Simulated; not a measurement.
# MnCo: a trial structure relaxed, part 3 of 3

Where does MnCo go from the start given, litharge type (P4/nmm, No. 129)?

DFT PBE, scalar-relativistic, plane waves, PAW.

**4. A loose first relaxation**

Input file input.yaml:

```yaml
crystal:
  lattice:
    - [2.4551092733, 0.0, 0.0]
    - [0.0, 2.4551092733, 0.0]
    - [0.0, 0.0, 3.5125800626]
  atoms:
    - { symbol: Mn, position: [0.5, 0.5, 0.5], spin: 1.22 }
    - { symbol: Co, position: [0.0, 0.0, 0.0], spin: -0.23 }
basis:
  ecutwfc: 420
kpoints:
  mp_grid: { grid: [8, 8, 6] }
hamiltonian:
  xc: pbe
scf:
  occupations: { method: gaussian, width: 0.1 }
  lower_state_search: "off"
output:
  forces: true
  stress: true
  eigenvalues: true
  populations: true
magnetization:
  spin_polarized: true
relax:
  adjacent_minimum: "off"
  f_tol: 0.04
  max_steps: 70
  cell: { stress_tol: 0.4 }
```

Command:

```
$ dft run input.yaml --threads 1 --pin off --max-ram 2560MiB --backend cpu --events-out ev --progress --plain --runs-dir out
```

The log of the run, shortened:

```text
Warning: RAYON_NUM_THREADS=1 ignored (pool sized by the plan → 1); use --threads N
[...]
Pseudopotentials: kind: paw
Pseudopotential: Mn, paw, valence charge 15, recommended cutoff 420 eV (normal), Mn.paw
Pseudopotential: Co, paw, valence charge 17, recommended cutoff 420 eV (normal), Co.paw
Functional definition: PBE
[...]
Crystal: 2 atoms, lattice volume = 21.172 Å³
[...]
  cell:  # Å, volume = 21.1819 Å³
    - [2.4540586431207188, 0.0, 0.0]
    - [0.0, 2.4540586431207188, 0.0]
    - [0.0, 0.0, 3.5171757548321847]
  atoms:
    - { symbol: Mn, position: [0.5, 0.5, 0.5] }
    - { symbol: Co, position: [3.0642887984983603e-37, 7.660721996245901e-38, 0.0] }
--- Löwdin populations: 2 sites ---
  site symbol       q [e]    m [muB]
     0     Mn     14.8391     1.1821
     1     Co     16.7664    -0.1681
  spilling = 0.012327 (of n_electrons = 32.000000)
```

Wall time 10 s (1 thread of Intel Xeon Platinum 8488C (Sapphire Rapids), shared host); peak memory 0.4 GiB.

Step by step:

```
step  E - E(step 1) (eV/cell)  largest force component (eV/Å)  pressure (GPa)  volume (Å³)
   1                   0.0000                          0.0000            0.20        21.17
   2                  -0.0001                          0.0000            0.08        21.18
   3                  -0.0001                          0.0000            0.08        21.18
```

Step 1 is the start. Step 3 repeats the geometry before it on a plane-wave basis chosen anew for that cell, so its energy need not be comparable with the rows above.

|  | before | after | change |
| --- | --- | --- | --- |
| a (Å) | 2.455 | 2.454 | 0.0 % |
| b (Å) | 2.455 | 2.454 | 0.0 % |
| c (Å) | 3.513 | 3.517 | +0.1 % |
| volume (Å³/atom) | 10.59 | 10.59 | 0.0 % |
| shortest distance (Å) | 2.455 | 2.454 | 0.0 % |
| space group (0.01 Å) | P4/mmm | P4/mmm | same |

Forces and stress were held to the start's 16 operations: a distortion of lower symmetry was not tested.

Per atom:

```csv
atom,moment in the atom's sphere (μB),Löwdin electrons
Mn1,1.13,14.84
Co2,-0.16,16.77
```

The Löwdin counts miss 0.39 of the 32 electrons, which the atomic orbitals do not span, so they are no charges.

**5. Relaxing cell and atoms**

Input file input.yaml:

```yaml
crystal:
  lattice:
    - [2.4540586431, 0.0, 0.0]
    - [0.0, 2.4540586431, 0.0]
    - [0.0, 0.0, 3.5171757548]
  atoms:
    - { symbol: Mn, position: [0.5, 0.5, 0.5], spin: 1.24 }
    - { symbol: Co, position: [0.0, 0.0, 0.0], spin: -0.17 }
basis:
  ecutwfc: 420
kpoints:
  mp_grid: { grid: [22, 22, 16] }
hamiltonian:
  xc: pbe
scf:
  occupations: { method: gaussian, width: 0.1 }
output:
  forces: true
  stress: true
  eigenvalues: true
  populations: true
magnetization:
  spin_polarized: true
relax:
  adjacent_minimum: "off"
  f_tol: 0.01
  max_steps: 80
  cell: { stress_tol: 0.05 }
```

Command:

```
$ dft run input.yaml --threads 1 --pin off --max-ram 2560MiB --backend cpu --events-out ev --progress --plain --runs-dir out
```

The log of the run, shortened:

```text
Warning: RAYON_NUM_THREADS=1 ignored (pool sized by the plan → 1); use --threads N
[...]
Pseudopotentials: kind: paw
Pseudopotential: Mn, paw, valence charge 15, recommended cutoff 420 eV (normal), Mn.paw
Pseudopotential: Co, paw, valence charge 17, recommended cutoff 420 eV (normal), Co.paw
Functional definition: PBE
[...]
Crystal: 2 atoms, lattice volume = 21.182 Å³
[...]
  cell:  # Å, volume = 21.1582 Å³
    - [2.4545812294984892, 2.669054654243191e-36, 0.0]
    - [2.669054654243191e-36, 2.4545812294984892, 0.0]
    - [0.0, 0.0, 3.5117461555379452]
  atoms:
    - { symbol: Mn, position: [0.5, 0.5, 0.5] }
    - { symbol: Co, position: [-3.0656006800877745e-37, 0.0, 0.0] }
--- Löwdin populations: 2 sites ---
  site symbol       q [e]    m [muB]
     0     Mn     14.8394     1.1060
     1     Co     16.7639    -0.1752
  spilling = 0.012396 (of n_electrons = 32.000000)
```

Wall time 2.4 min (1 thread of Intel Xeon Platinum 8488C (Sapphire Rapids), shared host); peak memory 0.85 GiB.

The steps of the relaxation:

| step | energy from step 1 (eV/cell) | largest force component (eV/Å) | pressure (GPa) | volume (Å³) |
| --- | --- | --- | --- | --- |
| 1 | 0.0000 | 0.0000 | -0.28 | 21.18 |
| 2 | -0.0001 | 0.0000 | -0.12 | 21.17 |
| 3 | -0.0001 | 0.0000 | 0.00 | 21.16 |
| 4 | -0.0001 | 0.0000 | 0.00 | 21.16 |

Step 1 is the start. Step 4 repeats the geometry before it on a plane-wave basis chosen anew for that cell, so its energy need not be comparable with the rows above.

|  | before | after | change |
| --- | --- | --- | --- |
| a (Å) | 2.454 | 2.455 | 0.0 % |
| b (Å) | 2.454 | 2.455 | 0.0 % |
| c (Å) | 3.517 | 3.512 | -0.2 % |
| volume (Å³/atom) | 10.59 | 10.58 | -0.1 % |
| shortest distance (Å) | 2.454 | 2.455 | 0.0 % |
| space group (0.01 Å) | P4/mmm | P4/mmm | same |

The run keeps the 16 symmetry operations of the start, so it could not have lowered the symmetry.

Per atom:

| atom | moment in the atom's sphere (μB) | Löwdin electrons |
| --- | --- | --- |
| Mn1 | 1.05 | 14.84 |
| Co2 | -0.17 | 16.76 |

The Löwdin counts miss 0.40 of the 32 electrons, which the atomic orbitals do not span, so they are no charges.

**6. Results**

This closing draws on all 3 parts. Changes of volume or cell count from the first structure of part 1.

Formation energies count from the elements, computed with the same settings in runs not shown here.

```
                          quantity                                                                      value
                              cell  a = 2.455 Å, b = 2.455 Å, c = 3.512 Å, α = 90.00°, β = 90.00°, γ = 90.00°
                       space group                                                           P4/mmm (No. 123)
                            volume                                                              10.58 Å³/atom
                   gap on the mesh                                                               none (metal)
formation energy from the elements                                                             +0.053 eV/atom
                    largest moment                                                                    1.05 μB
```

**Reading.** The structure ended in another space group than at the start: P4/nmm to P4/mmm. The formation energy of +0.05 eV/atom is positive, so the elements lie lower than this structure; another structure of the compound can lie lower.
